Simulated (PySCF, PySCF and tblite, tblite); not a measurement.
# C₈H₈O: a path driven as a shift of bonds, and NMR exchange

Aim: the barrier and rate of a shift of bonds in C₈H₈O (`O[C@@]12[C@H]3C=C[C@@H]1[C@@H]2C=C3`), and what it does to NMR lines.

Computed with tblite 0.8.0 (tight binding) and PySCF 2.14.0 (DFT, with response routines of our own); each step states its level. Atoms count from 0 throughout.

## 1. The starting structure

17 atoms, charge 0, multiplicity 1; geometry from: force field or distance geometry start.

Bonds of the start (Å): C1–C2 1.53, C1–C5 1.48, C1–C6 1.49, C2–C3 1.54, C2–C8 1.52, C2–H10 1.08, C3–C4 1.35, C3–H11 1.07, C4–C5 1.48, C4–H12 1.08, C5–C6 1.54, C5–H13 1.08, C6–C7 1.49, C6–H14 1.08, C7–C8 1.35, C7–H15 1.09, C8–H16 1.08, O0–C1 1.44, O0–H9 0.98.

## 2. GFN2-xTB relaxation, start minimum

The job: settings as JSON, then the geometry in Å.

```
{"job": {"xc": "GFN2-xTB", "basis": "xTB", "kind": "relax"}, "charge": 0, "multiplicity": 1}
O      0.757900    -2.060900     0.815400
C      0.224900    -0.855600     0.244000
C      0.996600     0.461400     0.345600
C      1.067000     0.886600    -1.128800
C      0.177300     0.148100    -1.821000
C     -0.539100    -0.878800    -1.028600
C     -1.232500    -0.567200     0.312900
C     -1.244400     0.780000     0.951400
C     -0.030000     1.355200     1.032500
H      0.784500    -1.993600     1.790200
H      1.945000     0.380200     0.851400
H      1.683400     1.671200    -1.501900
H     -0.002100     0.268700    -2.879900
H     -0.707100    -1.834500    -1.504500
H     -1.896700    -1.308300     0.739600
H     -2.168500     1.222400     1.327300
H      0.176800     2.337100     1.444500
```

The run is started by

```
OMP_NUM_THREADS=1 python ens_run.py task.json out
```

The driver reads the study from task.json and runs its stages one after another.

Output:

```text
step      E/eV     max force
  0    -685.41666    3.196
  1    -685.59794    1.049
  2    -685.65799    0.746
  3    -685.71898    0.586
  4    -685.74618    0.325
  5    -685.76465    0.310
  6    -685.78768    0.387
  7    -685.80565    0.363
  8    -685.82149    0.287
  9    -685.83396    0.297
 10    -685.84226    0.226
 11    -685.84763    0.178
 12    -685.85200    0.173
 13    -685.85724    0.230
 14    -685.86429    0.297
 15    -685.87155    0.254
 16    -685.87725    0.171
 17    -685.88093    0.150
 18    -685.88354    0.139
 19    -685.88543    0.111
 20    -685.88634    0.049
 21    -685.88674    0.036
 22    -685.88701    0.042
 23    -685.88723    0.040
 24    -685.88737    0.023
 25    -685.88746    0.018
 26    -685.88753    0.022
 27    -685.88757    0.015
 28    -685.88759    0.011
 29    -685.88760    0.010
 30    -685.88762    0.011
 31    -685.88764    0.012
 32    -685.88766    0.012
 33    -685.88768    0.010
 34    -685.88770    0.008
 35    -685.88771    0.007
 36    -685.88771    0.006
 37    -685.88772    0.007
 38    -685.88772    0.006
 39    -685.88773    0.006
 40    -685.88774    0.005
 41    -685.88774    0.004
 42    -685.88774    0.004
 43    -685.88775    0.004
 44    -685.88775    0.004
 45    -685.88775    0.005
 46    -685.88775    0.006
 47    -685.88776    0.004
 48    -685.88776    0.002
```

The energy fell by 0.471 eV, and the atoms moved 0.14 Å (root mean square).

## 3. Relaxed scan, to the middle

The job: settings as JSON, then the geometry in Å.

```
{"job": {"xc": "GFN2-xTB", "basis": "xTB", "coordinate": [["d", [5, 6], 1], ["d", [3, 8], -1]], "kind": "drive"}, "charge": 0, "multiplicity": 1}
O      0.839454    -2.124480     0.829529
C      0.298035    -0.963104     0.322138
C      1.031433     0.390441     0.392144
C      1.004743     0.882875    -1.033157
C      0.123387     0.192670    -1.758421
C     -0.447059    -0.903054    -0.976530
C     -1.160069    -0.581547     0.380707
C     -1.229987     0.800673     0.848224
C     -0.010704     1.337789     0.931405
H      0.804849    -2.101708     1.793480
H      1.999440     0.388921     0.887955
H      1.553891     1.754160    -1.343012
H     -0.153199     0.384922    -2.779856
H     -0.803475    -1.793632    -1.469994
H     -1.929461    -1.286854     0.658099
H     -2.158337     1.287907     1.089526
H      0.230061     2.346052     1.217854
```

Output:

```text
point  coordinate     E/eV
  0     -0.540     -685.85362
  1     -0.380     -685.76193
  2     -0.196     -685.65000
  3     -0.001     -685.60014
```

The highest point is number 3, 5.8 kcal/mol above the first.

## 4. Relaxed scan, from the middle, back

The job: settings as JSON, then the geometry in Å.

```
{"job": {"xc": "GFN2-xTB", "basis": "xTB", "coordinate": [["d", [5, 6], 1], ["d", [3, 8], -1]], "kind": "drive"}, "charge": 0, "multiplicity": 1}
O      0.807435    -2.182274     0.827443
C      0.297475    -0.997685     0.327248
C      1.083503     0.305191     0.437082
C      0.845269     0.998289    -0.867271
C      0.106999     0.185831    -1.719165
C     -0.330810    -0.942034    -1.029208
C     -1.136742    -0.578655     0.511437
C     -1.209033     0.777125     0.820616
C      0.046740     1.356580     0.680114
H      0.799528    -2.143780     1.790971
H      2.045848     0.313052     0.927597
H      1.405582     1.859971    -1.184712
H     -0.217919     0.460123    -2.706029
H     -0.802982    -1.796031    -1.478486
H     -1.934936    -1.284752     0.656366
H     -2.123476     1.320283     0.976544
H      0.288301     2.359867     0.984638
```

Output:

```text
point  coordinate     E/eV
  0     -0.101     -685.61503
  1     -0.197     -685.65062
  2     -0.291     -685.70228
  3     -0.380     -685.76214
  4     -0.461     -685.81381
  5     -0.540     -685.85367
  6     -0.617     -685.87875
  7     -0.691     -685.88743
```

## 5. Relaxed scan, from the middle, on

job is that of step 4.

Output:

```text
point  coordinate     E/eV
  0      0.095     -685.60910
  1      0.192     -685.63877
  2      0.286     -685.68493
  3      0.377     -685.74122
  4      0.459     -685.79064
  5      0.538     -685.82805
  6      0.615     -685.85098
  7      0.690     -685.85798
```

## 6. Nudged elastic band, leg 1

The job: settings as JSON, then the geometry in Å.

```
{"job": {"xc": "GFN2-xTB", "basis": "xTB", "kind": "neb"}, "charge": 0, "multiplicity": 1}
O      0.840658    -2.125942     0.817607
C      0.296910    -0.963288     0.315829
C      1.029142     0.390912     0.388719
C      0.997021     0.888937    -1.034581
C      0.114487     0.200280    -1.759865
C     -0.452282    -0.898985    -0.980409
C     -1.161300    -0.583436     0.380166
C     -1.231128     0.796647     0.854148
C     -0.012149     1.334652     0.935750
H      0.796673    -2.112523     1.781346
H      1.999010     0.388534     0.880976
H      1.544068     1.761994    -1.343185
H     -0.165113     0.395563    -2.779878
H     -0.808838    -1.788302    -1.476063
H     -1.929021    -1.290749     0.657129
H     -2.159129     1.281349     1.101633
H      0.228815     2.341855     1.225657
```

Output:

```text
image   E - E0 / eV
  0       0.0000
  1       0.0184
  2       0.1367
  3       0.2877
  4       0.1749
  5       0.0461
  6       0.0294
```

The highest point is number 3, 6.6 kcal/mol above the first.

## 7. Saddle search, leg 1

The job: settings as JSON, then the geometry in Å.

```
{"job": {"xc": "GFN2-xTB", "basis": "xTB", "kind": "saddle"}, "charge": 0, "multiplicity": 1}
O      0.812536    -2.183078     0.817997
C      0.298309    -0.997188     0.326056
C      1.085489     0.305246     0.438351
C      0.847935     0.998490    -0.865660
C      0.103797     0.191363    -1.715310
C     -0.330590    -0.941254    -1.029836
C     -1.135679    -0.582069     0.516661
C     -1.206397     0.773853     0.828862
C      0.048673     1.353461     0.693143
H      0.799289    -2.156429     1.781528
H      2.050565     0.304628     0.924696
H      1.405102     1.864177    -1.178979
H     -0.218050     0.471556    -2.700992
H     -0.801383    -1.794547    -1.483601
H     -1.934032    -1.287175     0.669991
H     -2.118125     1.320948     0.985038
H      0.292560     2.358019     0.992058
```

Output:

```text
step      E/eV     max force
  0    -685.60009   0.0567
  1    -685.60077   0.0141
  2    -685.60078   0.0020
lowest wavenumbers (cm-1): -410.5 239.5 264.0 353.7 358.4 396.0
```

Point group C1; 1 imaginary mode, 410i cm⁻¹, carried by C3, C5, C8, C6. Steps downhill from it reached both ends.

## 8. DFT refinement, start: PBE0-D3(BJ)/def2-SVP

The job: settings as JSON, then the geometry in Å.

```
{"job": {"xc": "PBE0", "basis": "def2-SVP", "kind": "refine"}, "charge": 0, "multiplicity": 1}
O      0.839454    -2.124480     0.829529
C      0.298035    -0.963104     0.322138
C      1.031433     0.390441     0.392144
C      1.004743     0.882875    -1.033157
C      0.123387     0.192670    -1.758421
C     -0.447059    -0.903054    -0.976530
C     -1.160069    -0.581547     0.380707
C     -1.229987     0.800673     0.848224
C     -0.010704     1.337789     0.931405
H      0.804849    -2.101708     1.793480
H      1.999440     0.388921     0.887955
H      1.553891     1.754160    -1.343012
H     -0.153199     0.384922    -2.779856
H     -0.803475    -1.793632    -1.469994
H     -1.929461    -1.286854     0.658099
H     -2.158337     1.287907     1.089526
H      0.230061     2.346052     1.217854
```

Output:

```text
step      E/eV     max force
  0    -10451.79586   0.6441
  1    -10451.89992   0.3210
  2    -10451.90252   0.1924
  3    -10451.90468   0.0785
  4    -10451.90489   0.0729
  5    -10451.90497   0.0114
```

Run time: 1.7 min. Hardware: 1 thread of INTEL XEON PLATINUM 8581C at 2.10GHz, shared host; peak memory 0.67 GiB.

Relaxing gained 0.109 eV and moved the atoms by 0.04 Å on average (rms).

DFT refinement, saddle of leg 1: PBE0-D3(BJ)/def2-SVP:

The job: settings as JSON, then the geometry in Å.

```
{"job": {"xc": "PBE0", "basis": "def2-SVP", "kind": "refine"}, "charge": 0, "multiplicity": 1}
O      0.815349    -2.185315     0.819277
C      0.302919    -0.998056     0.328232
C      1.090600     0.304805     0.439585
C      0.845006     1.001852    -0.861701
C      0.103820     0.190588    -1.714633
C     -0.326317    -0.940745    -1.028597
C     -1.130697    -0.581426     0.520489
C     -1.204060     0.773453     0.827195
C      0.052333     1.354555     0.684290
H      0.782112    -2.170250     1.782790
H      2.054959     0.311973     0.927508
H      1.402370     1.866111    -1.178252
H     -0.232662     0.476484    -2.694654
H     -0.803856    -1.792371    -1.477158
H     -1.927224    -1.290043     0.663439
H     -2.118184     1.319754     0.975236
H      0.293532     2.358632     0.986954
```

Output:

```text
step      E/eV     max force
  0    -10451.29986   0.9732
  1    -10451.59694   0.3662
  2    -10451.64366   0.1691
  3    -10451.64767   0.1348
  4    -10451.64768   0.1223
  5    -10451.64809   0.0249
  6    -10451.64812   0.0114
```

Wall time 2 min (1 thread of INTEL XEON PLATINUM 8581C at 2.10GHz, shared host); peak memory 0.67 GiB.

Gain 0.348 eV; displacement 0.12 Å root mean square.

## 9. DFT refinement, end: PBE0-D3(BJ)/def2-SVP

The job: settings as JSON, then the geometry in Å.

```
{"job": {"xc": "PBE0", "basis": "def2-SVP", "kind": "refine"}, "charge": 0, "multiplicity": 1}
O      0.726441    -2.182923     0.772495
C      0.205353    -0.986341     0.280278
C      1.058636     0.287293     0.431298
C      0.751229     1.077727    -0.804128
C      0.100881     0.175351    -1.750670
C     -0.153667    -1.007645    -1.187204
C     -1.166816    -0.553489     0.764282
C     -1.239515     0.776690     0.850261
C      0.052223     1.390762     0.557731
H      0.756586    -2.134797     1.734180
H      2.017307     0.261460     0.923400
H      1.399823     1.859410    -1.171809
H     -0.139721     0.462481    -2.758707
H     -0.648258    -1.853221    -1.626845
H     -1.968030    -1.260363     0.883757
H     -2.118615     1.351469     1.082892
H      0.293966     2.353636     0.983768
```

Output:

```text
step      E/eV     max force
  0    -10451.84324   0.7713
  1    -10451.94391   0.3284
  2    -10451.94619   0.2750
  3    -10451.94886   0.0551
  4    -10451.94893   0.1684
  5    -10451.94922   0.0119
```

Run time: 97 s. Hardware: 1 thread of INTEL XEON PLATINUM 8581C at 2.10GHz, shared host; peak memory 0.66 GiB.

Relaxing gained 0.106 eV and moved the atoms by 0.04 Å on average (rms).

## 10. Shieldings, start: PBE0/pcSseg-1

The job: settings as JSON, then the geometry in Å.

```
{"job": {"kind": "nmr", "xc": "PBE0", "basis": "pcSseg-1", "pop": false}, "charge": 0, "multiplicity": 1}
O      0.833193    -2.110682     0.804595
C      0.281319    -0.954879     0.313399
C      1.024067     0.411508     0.383331
C      1.036001     0.876184    -1.058942
C      0.156286     0.167195    -1.791627
C     -0.430041    -0.910797    -0.986680
C     -1.163225    -0.580548     0.403811
C     -1.239677     0.796653     0.903081
C     -0.011440     1.347304     0.971601
H      0.748675    -2.091855     1.764621
H      2.001628     0.377598     0.888840
H      1.572047     1.767885    -1.391633
H     -0.131664     0.386990    -2.821350
H     -0.799665    -1.833288    -1.440198
H     -1.918853    -1.327674     0.659697
H     -2.174702     1.311346     1.133231
H      0.209053     2.379092     1.254315
```

Output:

```text
coarse grid: 14736 points
cycle   1  E = -384.1660952909  dE =  1.790e+00  |g| = 6.276e-01  |ddm| = 3.965e+00
cycle   2  E = -384.1296482775  dE =  3.645e-02  |g| = 7.958e-01  |ddm| = 1.360e+00
cycle   3  E = -384.2467091014  dE = -1.171e-01  |g| = 7.863e-02  |ddm| = 8.123e-01
cycle   4  E = -384.2476511641  dE = -9.421e-04  |g| = 3.962e-02  |ddm| = 1.133e-01
cycle   5  E = -384.2480037538  dE = -3.526e-04  |g| = 8.867e-03  |ddm| = 5.195e-02
cycle   6  E = -384.2480152495  dE = -1.150e-05  |g| = 5.467e-03  |ddm| = 1.338e-02
cycle   7  E = -384.2480228026  dE = -7.553e-06  |g| = 8.117e-04  |ddm| = 5.689e-03
final grid: 143848 points
cycle   8  E = -384.3120144979  dE = -3.848e-05  |g| = 9.839e-03  |ddm| = 4.985e-02
cycle   9  E = -384.3119927374  dE =  2.176e-05  |g| = 1.442e-02  |ddm| = 2.724e-02
cycle  10  E = -384.3120362499  dE = -4.351e-05  |g| = 1.112e-03  |ddm| = 1.590e-02
cycle  11  E = -384.3120365054  dE = -2.555e-07  |g| = 3.812e-04  |ddm| = 1.287e-03
cycle  12  E = -384.3120365331  dE = -2.766e-08  |g| = 1.875e-04  |ddm| = 5.181e-04
cycle  13  E = -384.3120365417  dE = -8.586e-09  |g| = 3.566e-05  |ddm| = 1.923e-04
cycle  14  E = -384.3120365420  dE = -2.680e-10  |g| = 8.047e-06  |ddm| = 4.664e-05
converged SCF energy = -384.3120365420

GIAO shielding tensors (ppm)
atom      isotropic    diamagn.    paramagn.     s11        s22        s33       span
  0 O      264.269     385.062    -120.793    244.552    267.614    280.640     36.088
  1 C       90.383     242.160    -151.776     66.463     77.006    127.681     61.218
  2 C      122.201     246.804    -124.602    108.739    115.903    141.962     33.223
  3 C       46.349     253.023    -206.673    -40.338     33.243    146.142    186.479
  4 C       57.257     248.910    -191.653    -32.183     55.121    148.835    181.017
  5 C      131.516     250.852    -119.336    101.324    136.201    157.023     55.699
  6 C      132.269     253.073    -120.804    103.689    136.128    156.990     53.302
  7 C       57.380     249.783    -192.403    -33.157     55.661    149.636    182.793
  8 C       47.640     253.766    -206.126    -39.069     34.266    147.723    186.791
  9 H       29.917      31.603      -1.685     20.662     27.229     41.861     21.198
 10 H       28.306      31.031      -2.725     24.226     25.625     35.068     10.842
 11 H       25.372      30.171      -4.800     22.176     25.844     28.095      5.920
 12 H       26.090      29.156      -3.067     22.822     25.698     29.749      6.928
 13 H       27.997      31.025      -3.027     22.356     26.677     34.959     12.603
 14 H       28.336      31.555      -3.219     22.623     27.040     35.346     12.723
 15 H       26.111      29.545      -3.435     22.908     25.738     29.686      6.777
 16 H       25.448      30.515      -5.067     22.270     25.867     28.208      5.938
```

It took 26 s on 1 thread of INTEL XEON PLATINUM 8581C at 2.10GHz, shared host; peak memory 0.82 GiB.

Key values: HOMO -6.68 eV, LUMO 0.06 eV; dipole 1.37 D.

## 11. Shieldings, saddle of leg 1: PBE0/pcSseg-1

The job: settings as JSON, then the geometry in Å.

```
{"job": {"kind": "nmr", "xc": "PBE0", "basis": "pcSseg-1", "pop": false}, "charge": 0, "multiplicity": 1}
O      0.809040    -2.135585     0.790149
C      0.241647    -0.975389     0.289676
C      1.039757     0.364348     0.396535
C      0.940297     0.958978    -0.967223
C      0.180356     0.147959    -1.798405
C     -0.230603    -0.996149    -1.117144
C     -1.151196    -0.585959     0.659007
C     -1.224780     0.775026     0.952930
C      0.025260     1.366834     0.833813
H      0.701892    -2.114923     1.747998
H      2.016940     0.309922     0.897881
H      1.436654     1.886259    -1.255462
H     -0.127783     0.411594    -2.811324
H     -0.802754    -1.830368    -1.523520
H     -1.969306    -1.306575     0.692296
H     -2.150262     1.317253     1.154455
H      0.264842     2.406776     1.058339
```

Output:

```text
coarse grid: 14736 points
cycle   1  E = -384.1554302572  dE =  1.730e+00  |g| = 6.415e-01  |ddm| = 3.909e+00
cycle   2  E = -384.1115355201  dE =  4.389e-02  |g| = 8.320e-01  |ddm| = 1.470e+00
cycle   3  E = -384.2383379978  dE = -1.268e-01  |g| = 8.765e-02  |ddm| = 9.136e-01
cycle   4  E = -384.2395438306  dE = -1.206e-03  |g| = 4.631e-02  |ddm| = 1.316e-01
cycle   5  E = -384.2400296300  dE = -4.858e-04  |g| = 1.598e-02  |ddm| = 6.256e-02
cycle   6  E = -384.2400932074  dE = -6.358e-05  |g| = 5.319e-03  |ddm| = 2.203e-02
cycle   7  E = -384.2401005657  dE = -7.358e-06  |g| = 5.915e-04  |ddm| = 6.920e-03
final grid: 143848 points
cycle   8  E = -384.3042680469  dE = -3.630e-05  |g| = 1.019e-02  |ddm| = 5.314e-02
cycle   9  E = -384.3042462063  dE =  2.184e-05  |g| = 1.468e-02  |ddm| = 2.689e-02
cycle  10  E = -384.3042914240  dE = -4.522e-05  |g| = 1.046e-03  |ddm| = 1.600e-02
cycle  11  E = -384.3042916470  dE = -2.231e-07  |g| = 2.395e-04  |ddm| = 1.071e-03
cycle  12  E = -384.3042916578  dE = -1.081e-08  |g| = 5.892e-05  |ddm| = 3.289e-04
cycle  13  E = -384.3042916582  dE = -4.009e-10  |g| = 4.269e-05  |ddm| = 1.064e-04
cycle  14  E = -384.3042916587  dE = -4.792e-10  |g| = 7.477e-06  |ddm| = 5.020e-05
converged SCF energy = -384.3042916587

GIAO shielding tensors (ppm)
atom      isotropic    diamagn.    paramagn.     s11        s22        s33       span
  0 O      261.548     386.029    -124.480    238.938    251.711    293.997     55.059
  1 C       90.386     239.746    -149.361     76.794     84.039    110.324     33.530
  2 C      122.726     246.632    -123.906    110.939    113.871    143.368     32.429
  3 C       84.876     253.821    -168.945     25.616     79.639    149.373    123.757
  4 C       65.183     248.553    -183.369      1.368     37.809    156.374    155.006
  5 C       83.596     253.230    -169.634     26.966     80.093    143.730    116.764
  6 C       87.568     255.496    -167.929     35.738     83.026    143.938    108.200
  7 C       65.073     249.597    -184.525     -0.902     39.246    156.874    157.776
  8 C       86.945     254.517    -167.572     27.447     81.558    151.831    124.384
  9 H       30.787      31.846      -1.058     21.206     27.858     43.299     22.093
 10 H       28.886      31.138      -2.253     23.316     25.058     38.283     14.967
 11 H       26.047      30.851      -4.804     19.806     26.142     32.193     12.387
 12 H       26.291      29.129      -2.838     21.579     25.955     31.340      9.761
 13 H       25.828      31.148      -5.319     20.077     26.801     30.607     10.530
 14 H       26.148      31.718      -5.570     20.292     27.051     31.101     10.809
 15 H       26.334      29.529      -3.195     21.685     26.016     31.301      9.615
 16 H       26.177      31.143      -4.965     19.946     26.223     32.364     12.419
```

It took 23 s on 1 thread of INTEL XEON PLATINUM 8581C at 2.10GHz, shared host; peak memory 0.82 GiB.

This run: HOMO -5.98 eV, LUMO -0.36 eV; dipole 1.54 D.

(Part 1 of 2 ends here.)

Hardware for the timed runs behind this: one thread of Intel Xeon Platinum 8581C. The machines were shared with other jobs.
